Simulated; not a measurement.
# ZrTi2: one candidate of a structure search

Where does this trial cell of ZrTi2 go when cell and atoms are let free?

Computed with an electronic-structure code (DFT PBE, scalar-relativistic, plane waves, PAW, unless a step's input says otherwise).

2 further runs of the same task are left out: 1 that didn't finish, 1 set aside as unsound or not needed.

## 1. The structure to begin with

The structure is cubic, space group Fm-3m (No. 225). Conventional cell: a = 5.279 Å, b = 5.279 Å, c = 5.279 Å, α = 90.00°, β = 90.00°, γ = 90.00°. Zr (site symmetry m-3m) is surrounded by 8 Ti at 2.29 Å. Ti (site symmetry -43m) is surrounded by 4 Zr at 2.29 Å.

Coordinates:

```
CELL_PARAMETERS angstrom
0.00000 2.63974 2.63974
2.63974 0.00000 2.63974
2.63974 2.63974 0.00000
ATOMIC_POSITIONS crystal
Zr 0.00000 0.00000 0.00000
Ti 0.25000 0.25000 0.25000
Ti 0.75000 0.75000 0.75000
```

Recipe of the guess: species swapped into a database cell of VH2 (Fm-3m, No. 225), with Zr on the V sites and Ti on the H sites. The dimensions are guesses.

## 2. The guess as it stands, on a coarse mesh

Contents of input.yaml:

```yaml
crystal:
  lattice:
    - [0.0, 2.63973935, 2.63973935]
    - [2.63973935, 0.0, 2.63973935]
    - [2.63973935, 2.63973935, 0.0]
  atoms:
    - { symbol: Zr, position: [0.0, 0.0, 0.0] }
    - { symbol: Ti, position: [0.25, 0.25, 0.25] }
    - { symbol: Ti, position: [0.75, 0.75, 0.75] }
basis:
  ecutwfc: 420
kpoints:
  mp_grid: { grid: [6, 6, 6] }
hamiltonian:
  xc: pbe
scf:
  occupations: { method: gaussian, width: 0.1 }
  lower_state_search: "off"
output:
  forces: true
  stress: true
  eigenvalues: true
```

Launch:

```console
$ dft run input.yaml --threads 1 --pin off --max-ram 2048MiB --backend cpu --events-out ev --progress --plain --runs-dir out
```

Standard output, cut to the lines that bear on the results:

```text
[...]
SCF converged after 7 iterations
Free energy (F): -9173.976604 eV
[...]
E sigma→0 (E₀):  -9173.970027 eV
Entropy (-TS):   -0.013153 eV (-4.384 meV/atom)
Fermi energy:    22.230734 eV
[...]
--- Forces (eV/Å), atoms counted from 1 ---
  atom   1  Zr    -0.00000000     0.00000000     0.00000000
  atom   2  Ti     0.00000000    -0.00000000    -0.00000000
  atom   3  Ti    -0.00000000    -0.00000000    -0.00000000
[...]
--- Stress (GPa, compression-positive) ---
      107.156920      -0.000000      -0.000000
       -0.000000     107.156920      -0.000000
       -0.000000      -0.000000     107.156920
  P = ⅓ Tr σ = 107.1569 GPa (1071.569 kbar)
--- Band table (eV; the first three rows and the last of 16) ---
  k-point 0: bands = ["-34.1494", "-33.6054", "-25.1211", "-10.7752", "-10.7752", "-10.7752", "-10.2183", "-10.2183", "-10.2183", "-3.6739", "-3.6739", "-3.6739", "16.7138", "17.6999", "17.6999", "21.9563", "21.9563", "21.9563", "22.3483", "22.3483", "22.3483", "26.9575"]
[...]
```

Run time: 1.2 s. Hardware: 1 thread of Arm Neoverse V1, shared host; peak memory 0.29 GiB.

Read-out: pressure 107.2 GPa, largest force 0.00 eV/Å, gap on this mesh none (metal). A cheap, loose relaxation comes first.

## 3. Coarse relaxation

Changes to input.yaml since step 2:

```diff
@@ -22 +22,6 @@
   eigenvalues: true
+relax:
+  adjacent_minimum: "off"
+  f_tol: 0.04
+  max_steps: 70
+  cell: { stress_tol: 0.4 }
```

Launch:

```console
$ dft run input.yaml --threads 1 --pin off --max-ram 2048MiB --backend cpu --events-out ev --progress --plain --runs-dir out
```

Standard output:

```text
Warning: RAYON_NUM_THREADS=1 ignored (pool sized by the plan → 1); use --threads N
Engine: dft, aarch64-unknown-linux-gnu
Pseudopotentials: kind: paw
Pseudopotential: Zr, paw, valence charge 12, recommended cutoff 420 eV (normal), Zr.paw
Pseudopotential: Ti, paw, valence charge 12, recommended cutoff 420 eV (normal), Ti.paw
Functional definition: PBE
  parameter kappa = 0.804
  parameter beta = 0.06672455060314922
  exchange = pbe_x(kappa = kappa, mu = beta*pi^2/3)
  correlation = pbe_c(beta = beta)
Crystal: 3 atoms, lattice volume = 36.789 Å³
Basis set: ecut = 420 eV, 725 PW (Γ), exchange–correlation on 50×50×50 points (8 copies of the dense FFT grid, shifted against one another)
Bands: 22, of which v1, the nominal top of the filled ones, is band 18 counted from 1 (17 counted from 0)
Symmetry: 48 space group operations
Space group: Fm-3m (ITA 225), of the structure as read, at distance tolerance 3.3e-5 Å
k-points: 16 of 216
Non-local potential: Zr, projectors of the file, l = 0: 3, l = 1: 2, l = 2: 2, l = 3: 2
Non-local potential: Ti, projectors of the file, l = 0: 3, l = 1: 2, l = 2: 3, l = 3: 1
PAW form: soft (Blöchl's): semilocal exchange-correlation on the pseudo side does not see the compensation charge
PAW one-centre angular grid: Zr, 590 points (default); XC on 64 Gauss nodes
PAW one-centre angular grid: Ti, 590 points (default); XC on 64 Gauss nodes
Initial density: superposition of atomic densities (neutral atoms: chi_scale 0, normalization atom), corrected by the library's trained network
Initial wavefunctions: pseudopotential atomic-orbital guess
Functional: x = pbe(κ = 0.804, μ = 0.2195149727645171), c = pbe(β = 0.06672455060314922)
SCF iter   1: F=—  HF=-9174.010523 eV  |F-HF|=—  |Δ(HF+E_count)|=         —  Δρ=2.24e-2  dr2=1.49e-1  ethr=1.77e-3  ⟨swp⟩=4.2  Hψ=1540  notcnv=0
preconditioner: auto → Kerker (q_TF=auto, 2.718 Å⁻¹)  [metal: Δε(μ)=0.074 eV  Ē_g=20.474 eV  σ=0.100 eV  W_gap=0.38  n_scr=14 (ndim 8)  ℏωp=33.5 eV  f_vac=0.000  D(μ)=2.25/eV (n_scr^D=14)]
SCF iter   2: F=—  HF=-9173.976128 eV  |F-HF|=—  |Δ(HF+E_count)|=   3.44e-2  Δρ=9.83e-3  dr2=2.26e-2  ethr=4.13e-4  ⟨swp⟩=2.0  Hψ=550  notcnv=0
SCF iter   3: F=—  HF=-9173.976323 eV  |F-HF|=—  |Δ(HF+E_count)|=   1.95e-4  Δρ=2.12e-3  dr2=7.11e-4  ethr=6.27e-5  ⟨swp⟩=2.1  Hψ=482  notcnv=0
SCF iter   4: F=—  HF=-9173.976631 eV  |F-HF|=—  |Δ(HF+E_count)|=   3.08e-4  Δρ=3.65e-4  dr2=3.03e-5  ethr=1.97e-6  ⟨swp⟩=2.0  Hψ=611  notcnv=0
SCF iter   5: F=—  HF=-9173.976604 eV  |F-HF|=—  |Δ(HF+E_count)|=   2.71e-5  Δρ=6.80e-5  dr2=1.38e-6  ethr=8.42e-8  ⟨swp⟩=2.1  Hψ=472  notcnv=0
SCF iter   6: F=—  HF=-9173.976604 eV  |F-HF|=—  |Δ(HF+E_count)|=   2.95e-7  Δρ=2.05e-5  dr2=1.71e-7  ethr=2.78e-10  ⟨swp⟩=5.6  Hψ=1516  notcnv=0
SCF iter   7: F=-9173.976604 eV  HF=-9173.976604 eV  |F-HF|=3.62e-9  |Δ(HF+E_count)|=   3.85e-9  Δρ=4.44e-6  dr2=1.02e-8  ethr=2.78e-10  ⟨swp⟩=4.1  Hψ=1112  notcnv=0
SCF 1 converged in 7 iterations: F = -9173.976604 eV  dr2 = 1.02e-8
relax step   1: F+E_penalty+E_count = -9173.97660393 eV  Δ(F+E_penalty+E_count) = +0.000e0 eV  max|allowed force component| = 1.727e-16 eV/Å  Δτ_max = 0.0000 Å  P = +107.157 GPa  Ω = 36.789 Å³  (7 SCF iters, dr2 threshold 1.00e-7 eV, accepted)
Crystal: 3 atoms, lattice volume = 42.435 Å³
Basis set: ecut = 420 eV, 869 PW (Γ), exchange–correlation on 50×50×50 points (8 copies of the dense FFT grid, shifted against one another)
Initial density: handed on by an earlier stage of this run
Initial wavefunctions: those handed on with the density
iter 1 solved again at ethr=1.47e-4 eV; its pass at ethr=3.10e-3 eV (dr2=5.27e-2 eV) is discarded
SCF iter   1: F=—  HF=-9176.898918 eV  |F-HF|=—  |Δ(HF+E_count)|=         —  Δρ=1.15e-2  dr2=5.43e-2  ethr=1.47e-4  ⟨swp⟩=1.2  Hψ=2067  notcnv=0
preconditioner: auto → none  [insulator: Δε(μ)=0.164 eV  Ē_g=3.216 eV  σ=0.100 eV  W_gap=0.71  n_scr=14 (ndim 8)  ℏωp=19.7 eV  f_vac=0.000  D(μ)=1.41/eV (n_scr^D=14)  ε∞_Penn≈38.7]
SCF iter   2: F=—  HF=-9176.888760 eV  |F-HF|=—  |Δ(HF+E_count)|=   1.02e-2  Δρ=4.18e-3  dr2=6.29e-3  ethr=1.47e-4  ⟨swp⟩=2.0  Hψ=511  notcnv=0
SCF iter   3: F=—  HF=-9176.889157 eV  |F-HF|=—  |Δ(HF+E_count)|=   3.97e-4  Δρ=9.27e-4  dr2=3.65e-4  ethr=1.75e-5  ⟨swp⟩=2.0  Hψ=450  notcnv=0
SCF iter   4: F=—  HF=-9176.889204 eV  |F-HF|=—  |Δ(HF+E_count)|=   4.63e-5  Δρ=1.72e-4  dr2=7.04e-6  ethr=1.01e-6  ⟨swp⟩=2.0  Hψ=448  notcnv=0
SCF iter   5: F=—  HF=-9176.889240 eV  |F-HF|=—  |Δ(HF+E_count)|=   3.67e-5  Δρ=6.75e-5  dr2=3.20e-6  ethr=1.95e-8  ⟨swp⟩=2.0  Hψ=630  notcnv=0
SCF iter   6: F=-9176.889240 eV  HF=-9176.889240 eV  |F-HF|=2.04e-9  |Δ(HF+E_count)|=   5.22e-7  Δρ=5.60e-6  dr2=7.30e-9  ethr=8.33e-10  ⟨swp⟩=3.1  Hψ=1405  notcnv=0
SCF 2 converged in 6 iterations: F = -9176.889240 eV  dr2 = 7.30e-9
relax step   2: F+E_penalty+E_count = -9176.88923990 eV  Δ(F+E_penalty+E_count) = -2.913e0 eV  max|allowed force component| = 5.335e-16 eV/Å  Δτ_max = 0.0000 Å  P = +62.161 GPa  Ω = 42.435 Å³  energy of the carried Pulay correction = -3.459e-3 eV  (6 SCF iters, dr2 threshold 3.00e-7 eV, accepted)
Crystal: 3 atoms, lattice volume = 48.633 Å³
Basis set: ecut = 420 eV, 941 PW (Γ), exchange–correlation on 50×50×50 points (8 copies of the dense FFT grid, shifted against one another)
iter 1 solved again at ethr=2.06e-4 eV; its pass at ethr=3.10e-3 eV (dr2=7.40e-2 eV) is discarded
SCF iter   1: F=—  HF=-9178.689544 eV  |F-HF|=—  |Δ(HF+E_count)|=         —  Δρ=1.04e-2  dr2=7.57e-2  ethr=2.06e-4  ⟨swp⟩=1.0  Hψ=2073  notcnv=0
preconditioner: auto → Kerker (q_TF=auto, 2.595 Å⁻¹)  [metal: Δε(μ)=0.091 eV  Ē_g=2.784 eV  σ=0.100 eV  W_gap=0.43  n_scr=14 (ndim 8)  ℏωp=18.4 eV  f_vac=0.000  D(μ)=2.24/eV (n_scr^D=14)]
SCF iter   2: F=—  HF=-9178.681504 eV  |F-HF|=—  |Δ(HF+E_count)|=   8.04e-3  Δρ=6.60e-3  dr2=3.42e-2  ethr=2.06e-4  ⟨swp⟩=1.0  Hψ=352  notcnv=0
SCF iter   3: F=—  HF=-9178.671969 eV  |F-HF|=—  |Δ(HF+E_count)|=   9.53e-3  Δρ=1.45e-3  dr2=1.81e-3  ethr=9.51e-5  ⟨swp⟩=2.0  Hψ=501  notcnv=0
SCF iter   4: F=—  HF=-9178.671685 eV  |F-HF|=—  |Δ(HF+E_count)|=   2.84e-4  Δρ=5.06e-4  dr2=1.68e-4  ethr=5.04e-6  ⟨swp⟩=2.0  Hψ=446  notcnv=0
SCF iter   5: F=—  HF=-9178.671679 eV  |F-HF|=—  |Δ(HF+E_count)|=   5.96e-6  Δρ=1.63e-4  dr2=1.09e-5  ethr=4.65e-7  ⟨swp⟩=2.0  Hψ=440  notcnv=0
SCF iter   6: F=—  HF=-9178.671682 eV  |F-HF|=—  |Δ(HF+E_count)|=   3.32e-6  Δρ=4.47e-5  dr2=1.15e-6  ethr=3.02e-8  ⟨swp⟩=2.2  Hψ=497  notcnv=0
SCF iter   7: F=-9178.671683 eV  HF=-9178.671683 eV  |F-HF|=1.37e-8  |Δ(HF+E_count)|=   1.87e-7  Δρ=7.07e-6  dr2=1.58e-8  ethr=8.33e-10  ⟨swp⟩=5.1  Hψ=1552  notcnv=0
SCF 3 converged in 7 iterations: F = -9178.671683 eV  dr2 = 1.58e-8
relax step   3: F+E_penalty+E_count = -9178.67168259 eV  Δ(F+E_penalty+E_count) = -1.782e0 eV  max|allowed force component| = 3.577e-16 eV/Å  Δτ_max = 0.0000 Å  P = +32.877 GPa  Ω = 48.633 Å³  energy of the carried Pulay correction = -6.734e-3 eV  (7 SCF iters, dr2 threshold 3.00e-7 eV, accepted)
[... 12 lines left out ...]
relax step   4: F+E_penalty+E_count = -9179.62566733 eV  Δ(F+E_penalty+E_count) = -9.540e-1 eV  max|allowed force component| = 2.467e-16 eV/Å  Δτ_max = 0.0000 Å  P = +13.223 GPa  Ω = 55.405 Å³  energy of the carried Pulay correction = -9.820e-3 eV  (7 SCF iters, dr2 threshold 3.00e-7 eV, accepted)
[... 12 lines left out ...]
relax step   5: F+E_penalty+E_count = -9179.84377148 eV  Δ(F+E_penalty+E_count) = -2.181e-1 eV  max|allowed force component| = 2.282e-16 eV/Å  Δτ_max = 0.0000 Å  P = -0.441 GPa  Ω = 61.117 Å³  energy of the carried Pulay correction = -1.210e-2 eV  (7 SCF iters, dr2 threshold 3.00e-7 eV, accepted)
[... 12 lines left out ...]
relax step   6: F+E_penalty+E_count = -9179.84412562 eV  Δ(F+E_penalty+E_count) = -3.541e-4 eV  max|allowed force component| = 3.084e-16 eV/Å  Δτ_max = 0.0000 Å  P = +0.003 GPa  Ω = 60.914 Å³  energy of the carried Pulay correction = -1.202e-2 eV  (6 SCF iters, dr2 threshold 3.00e-7 eV, accepted)
[... 12 lines left out ...]
relax step   7: F+E_penalty+E_count = -9180.10350280 eV  Δ(F+E_penalty+E_count) = -2.594e-1 eV  max|allowed force component| = 3.516e-16 eV/Å  Δτ_max = 0.0000 Å  P = +6.406 GPa  Ω = 60.914 Å³  stress off target by 6.41e0 GPa  SCF on the basis re-selected at this cell (its energy is not comparable with the rows above)  (7 SCF iters)
[... 12 lines left out ...]
relax step   8: F+E_penalty+E_count = -9180.18381778 eV  Δ(F+E_penalty+E_count) = -8.031e-2 eV  max|allowed force component| = 1.326e-16 eV/Å  Δτ_max = 0.0000 Å  P = +2.478 GPa  Ω = 63.876 Å³  energy of the carried Pulay correction = -4.799e-4 eV  (7 SCF iters, dr2 threshold 3.00e-7 eV, accepted)
[... 13 lines left out ...]
relax step   9: F+E_penalty+E_count = -9180.19988951 eV  Δ(F+E_penalty+E_count) = -1.607e-2 eV  max|allowed force component| = 9.869e-17 eV/Å  Δτ_max = 0.0000 Å  P = -0.279 GPa  Ω = 66.401 Å³  energy of the carried Pulay correction = -1.141e-3 eV  (7 SCF iters, dr2 threshold 3.00e-7 eV, accepted)
Basis set: ecut = 420 eV, 1291 PW (Γ), exchange–correlation on 64×64×64 points (8 copies of the dense FFT grid, shifted against one another)
iter 1 solved again at ethr=2.03e-7 eV; its pass at ethr=3.10e-3 eV (dr2=7.31e-5 eV) is discarded
SCF iter   1: F=—  HF=-9180.200124 eV  |F-HF|=—  |Δ(HF+E_count)|=         —  Δρ=3.14e-4  dr2=1.78e-6  ethr=2.03e-7  ⟨swp⟩=3.1  Hψ=2267  notcnv=0
preconditioner: auto → Kerker (q_TF=auto, 2.464 Å⁻¹)  [metal: Δε(μ)=0.039 eV  Ē_g=2.064 eV  σ=0.100 eV  W_gap=0.21  n_scr=14 (ndim 8)  ℏωp=15.8 eV  f_vac=0.000  D(μ)=4.50/eV (n_scr^D=58)]
SCF iter   2: F=—  HF=-9180.200383 eV  |F-HF|=—  |Δ(HF+E_count)|=   2.58e-4  Δρ=1.59e-4  dr2=4.89e-7  ethr=4.93e-9  ⟨swp⟩=2.1  Hψ=409  notcnv=0
SCF iter   3: F=—  HF=-9180.200470 eV  |F-HF|=—  |Δ(HF+E_count)|=   8.74e-5  Δρ=5.87e-6  dr2=1.78e-8  ethr=1.36e-9  ⟨swp⟩=2.2  Hψ=491  notcnv=0
iter 4 did not close the SCF: its close was put off for the readings that it lacked (scf_convergence_deferred on its scf_iter line)
SCF iter   4: F=-9180.200470 eV  HF=-9180.200470 eV  |F-HF|=2.36e-10  |Δ(HF+E_count)|=   4.01e-8  Δρ=1.20e-6  dr2=9.00e-10  ethr=4.95e-11  ⟨swp⟩=2.0  Hψ=443  notcnv=0
iter 5 did not close the SCF: its close was put off for the readings that it lacked (scf_convergence_deferred on its scf_iter line)
SCF iter   5: F=-9180.200470 eV  HF=-9180.200470 eV  |F-HF|=1.64e-11  |Δ(HF+E_count)|=  3.84e-10  Δρ=3.44e-7  dr2=1.69e-10  ethr=2.50e-12  ⟨swp⟩=2.0  Hψ=485  notcnv=0
SCF iter   6: F=-9180.200470 eV  HF=-9180.200470 eV  |F-HF|=1.09e-11  |Δ(HF+E_count)|=  9.09e-12  Δρ=1.68e-7  dr2=3.33e-11  ethr=1.00e-12  ⟨swp⟩=2.0  Hψ=1028  notcnv=0
SCF 10 converged in 6 iterations: F = -9180.200470 eV  dr2 = 3.33e-11
relax step  10: F+E_penalty+E_count = -9180.20047018 eV  Δ(F+E_penalty+E_count) = -5.807e-4 eV  max|allowed force component| = 1.049e-16 eV/Å  Δτ_max = 0.0000 Å  P = -0.297 GPa  Ω = 66.401 Å³  stress off target by 2.97e-1 GPa  SCF on the basis re-selected at this cell (its energy is not comparable with the rows above)  (6 SCF iters)
basis re-selected at this cell: Δ(F+E_penalty+E_count) = -5.807e-4 eV, ΔP = -0.018 GPa vs the last step (what re-selecting the basis moved, of the pressure what is left beyond the Pulay correction that the steps carried, after the strain that the cell walked since its last selection, with what the two solves' SCF thresholds leave and, on support functions, any second-order correction that the steps lacked; it is no measure of the basis error at this ecutwfc). The dense FFT grid was sized anew with the basis: this SCF ran on 32×32×32 points, the steps before it on 30×30×30, so part of this shift can come from that change (see relax.cell in the input reference). This SCF's stress stands 2.97e-1 GPa from its target on what of the cell is left free (relax.cell.stress_tol is 4.00e-1 GPa) and its largest allowed force component is 1.05e-16 eV/Å (relax.f_tol is 4.00e-2 eV/Å): within both
SCF converged after 6 iterations
Free energy (F): -9180.200470 eV
Harris-Foulkes:  -9180.200470 eV  (|F-HF|=1.09e-11)
Internal energy: -9180.177990 eV  (E = F + TS)
E sigma→0 (E₀):  -9180.189230 eV
Entropy (-TS):   -0.022480 eV (-7.493 meV/atom)
Fermi energy:    11.124018 eV
--- Per-component energies (eV) ---
  E_band       = -485.810951
  E_kinetic    = 879.323648
  E_local      = -2727.510802  (includes V_loc(G=0)·N_el)
  E_nonlocal   = 102.852845
  E_hartree    = 1058.775997
  E_xc         = -354.841541
  E_vxc        = -432.591131  (∫ρ·V_xc dr)
  E_paw        = -5051.400626  (= ΣΔE_a)
  E_vpaw       = -425.437980  (= ΣTr[D̂ρ^β])
  E_aug_tail   = 0.000267  (compensation charges beyond the density's cutoff)
  E_ewald      = -3087.377779
  E_smearing   = -0.022480  (= −TS)
  E_closure    = 0.000000  (closes the sum)
  Σ components = -9180.200470   (vs F -9180.200470, Δ=0.00e0)
--- Forces (eV/Å), atoms counted from 1 ---
  atom   1  Zr    -0.00000000     0.00000000     0.00000000
  atom   2  Ti    -0.00000000    -0.00000000     0.00000000
  atom   3  Ti     0.00000000     0.00000000    -0.00000000
  max |Σ_I F_I| component: 7.40e-17 eV/Å
--- Stress (GPa, compression-positive) ---
       -0.296820       0.000000       0.000000
        0.000000      -0.296820      -0.000000
        0.000000      -0.000000      -0.296820
  P = ⅓ Tr σ = -0.2968 GPa (-2.968 kbar)
--- Band table (eV; the first three rows and the last of 16) ---
  k-point 0: bands = ["-45.5260", "-45.4872", "-36.4806", "-21.8492", "-21.8492", "-21.8492", "-21.7462", "-21.7462", "-21.7462", "-14.6636", "-14.6636", "-14.6636", "6.1392", "9.5449", "9.5449", "11.0715", "11.0715", "11.0715", "11.1561", "11.1561", "11.1561", "13.8757"]
  k-point 1: bands = ["-45.5232", "-45.4896", "-36.4817", "-21.8469", "-21.8433", "-21.8433", "-21.7538", "-21.7538", "-21.7478", "-14.6677", "-14.6611", "-14.6611", "6.5160", "9.6726", "9.6726", "10.6989", "10.9325", "10.9325", "11.3033", "11.3559", "11.3559", "13.3374"]
  k-point 2: bands = ["-45.5156", "-45.4964", "-36.4840", "-21.8308", "-21.8268", "-21.8268", "-21.7737", "-21.7737", "-21.7628", "-14.6754", "-14.6561", "-14.6561", "7.5236", "9.9976", "9.9976", "10.4004", "10.6836", "10.8035", "10.8035", "11.6238", "11.6238", "12.7577"]
  k-point 15: bands = ["-45.5087", "-45.5024", "-36.4867", "-21.8906", "-21.8623", "-21.8447", "-21.7649", "-21.7214", "-21.7144", "-14.6852", "-14.6569", "-14.6431", "9.1728", "9.2378", "9.4114", "10.1749", "10.9618", "11.0702", "11.6587", "11.7687", "12.1676", "12.2941"]
--- Relaxed structure (8 steps of the walk, 8 accepted, 2 SCFs on fresh bases) ---
  F+E_penalty+E_count = -9180.20047018 eV   max|allowed force component| = 1.049e-16 eV/Å   (the final SCF, on the basis selected at the relaxed cell)
  cell:  # Å, volume = 66.4005 Å³
    - [-4.538065740622408e-33, 3.2140098779183983, 3.2140098779183983]
    - [3.2140098779183983, -3.722806167709568e-33, 3.2140098779183983]
    - [3.2140098779183983, 3.2140098779183983, 5.541217085773954e-34]
  atoms:
    - { symbol: Zr, position: [-1.4054759026287825e-33, 1.1085729181513252e-33, 1.751524944263771e-33] }
    - { symbol: Ti, position: [0.24999999999999997, 0.24999999999999997, 0.24999999999999997] }
    - { symbol: Ti, position: [0.7499999999999999, 0.7499999999999999, 0.7499999999999999] }
```

It took 14 s on 1 thread of Arm Neoverse V1, shared host; peak memory 0.35 GiB.

Step by step:

```csv
step,energy from step 1 (eV/cell),largest force component (eV/Å),pressure (GPa),volume (Å³)
1,0.0000,0.0000,107.16,36.79
2,-2.9126,0.0000,62.16,42.44
3,-4.6951,0.0000,32.88,48.63
4,-5.6491,0.0000,13.22,55.41
5,-5.8672,0.0000,-0.44,61.12
6,-5.8675,0.0000,0.00,60.91
7,-6.1269,0.0000,6.41,60.91
8,-6.2072,0.0000,2.48,63.88
9,-6.2233,0.0000,-0.28,66.40
10,-6.2239,0.0000,-0.30,66.40
```

Step 1 is the start. Steps 7, 10 each repeat the geometry before them on a plane-wave basis chosen anew, so the energy can jump there without any move.

Lengths and angles in the start's conventional setting:

|  | before | after | change |
| --- | --- | --- | --- |
| a (Å) | 5.279 | 6.428 | +21.8 % |
| b (Å) | 5.279 | 6.428 | +21.8 % |
| c (Å) | 5.279 | 6.428 | +21.8 % |
| volume (Å³/atom) | 12.26 | 22.13 | +80.5 % |
| shortest distance (Å) | 2.286 | 2.783 | +21.8 % |
| space group (0.01 Å) | Fm-3m | Fm-3m | same |

The run keeps the 48 symmetry operations of the start, so it could not have lowered the symmetry.

## 4. Spin check on a coarse mesh

Contents of input.yaml:

```yaml
crystal:
  lattice:
    - [0.0, 3.2140098779, 3.2140098779]
    - [3.2140098779, 0.0, 3.2140098779]
    - [3.2140098779, 3.2140098779, 0.0]
  atoms:
    - { symbol: Zr, position: [0.0, 0.0, 0.0], spin: 1.0 }
    - { symbol: Ti, position: [0.25, 0.25, 0.25], spin: 1.0 }
    - { symbol: Ti, position: [0.75, 0.75, 0.75], spin: 1.0 }
basis:
  ecutwfc: 420
kpoints:
  mp_grid: { grid: [6, 6, 6] }
hamiltonian:
  xc: pbe
scf:
  occupations: { method: gaussian, width: 0.1 }
  lower_state_search: "off"
output:
  forces: true
  stress: true
  eigenvalues: true
  populations: true
magnetization:
  spin_polarized: true
```

Launch:

```console
$ dft run input.yaml --threads 1 --pin off --max-ram 2048MiB --backend cpu --events-out ev --progress --plain --runs-dir out
```

Standard output, cut to the lines that bear on the results:

```text
[...]
SCF converged after 17 iterations
Magnetization: 0.0000 μB (18.0000 up, 18.0000 down)
Absolute magnetization: 0.0000 μB (∫|ρ↑−ρ↓|, with the PAW one-centre terms)
Spin contamination: 0.0000 ħ² per cell (⟨S²⟩ above its minimum at these occupations)
Per-site moments (μB) at R_I (Å): [(5.128056407153545e-7, 1.148158358438653), (1.605377814425889e-6, 1.148158358438653), (1.605377814355395e-6, 1.148158358438653)]
Free energy (F): -9180.200470 eV
[...]
E sigma→0 (E₀):  -9180.189230 eV
Entropy (-TS):   -0.022480 eV (-7.493 meV/atom)
Fermi energy:    11.124019 eV
[...]
--- Forces (eV/Å), atoms counted from 1 ---
  atom   1  Zr    -0.00000000     0.00000000    -0.00000000
  atom   2  Ti     0.00000000     0.00000000    -0.00000000
  atom   3  Ti     0.00000000    -0.00000000     0.00000000
[...]
--- Stress (GPa, compression-positive) ---
       -0.296818       0.000000       0.000000
        0.000000      -0.296818      -0.000000
        0.000000      -0.000000      -0.296818
  P = ⅓ Tr σ = -0.2968 GPa (-2.968 kbar)
--- Band table (eV; the first three rows and the last of 32) ---
  k-point 0 ↑: bands = ["-45.5260", "-45.4872", "-36.4806", "-21.8492", "-21.8492", "-21.8492", "-21.7462", "-21.7462", "-21.7462", "-14.6636", "-14.6636", "-14.6636", "6.1392", "9.5449", "9.5449", "11.0715", "11.0715", "11.0715", "11.1561", "11.1561", "11.1561", "13.8757", "13.8757", "13.8757"]
[...]
--- Löwdin populations: 3 sites ---
  site symbol       q [e]    m [muB]
     0     Zr     12.6264     0.0000
     1     Ti     11.6073     0.0000
     2     Ti     11.6073     0.0000
  spilling = 0.004419 (of n_electrons = 36.000000)
```

Wall time 6.5 s (1 thread of Arm Neoverse V1, shared host); peak memory 0.35 GiB.

Site by site:

```
atom  Löwdin electrons
 Zr1             12.63
 Ti2             11.61
 Ti3             11.61
```

The Löwdin counts miss 0.16 of the 36 electrons, which the atomic orbitals do not span, so they are no charges.

The same cell is solved with trial moments on Ti and Zr. The largest site moment that stays is 0.00 μB and the cell's total 0.00 μB. The workflow keeps spin only above 0.25 μB on a site, so the next run goes without spin.

[end of part 1 of 2]
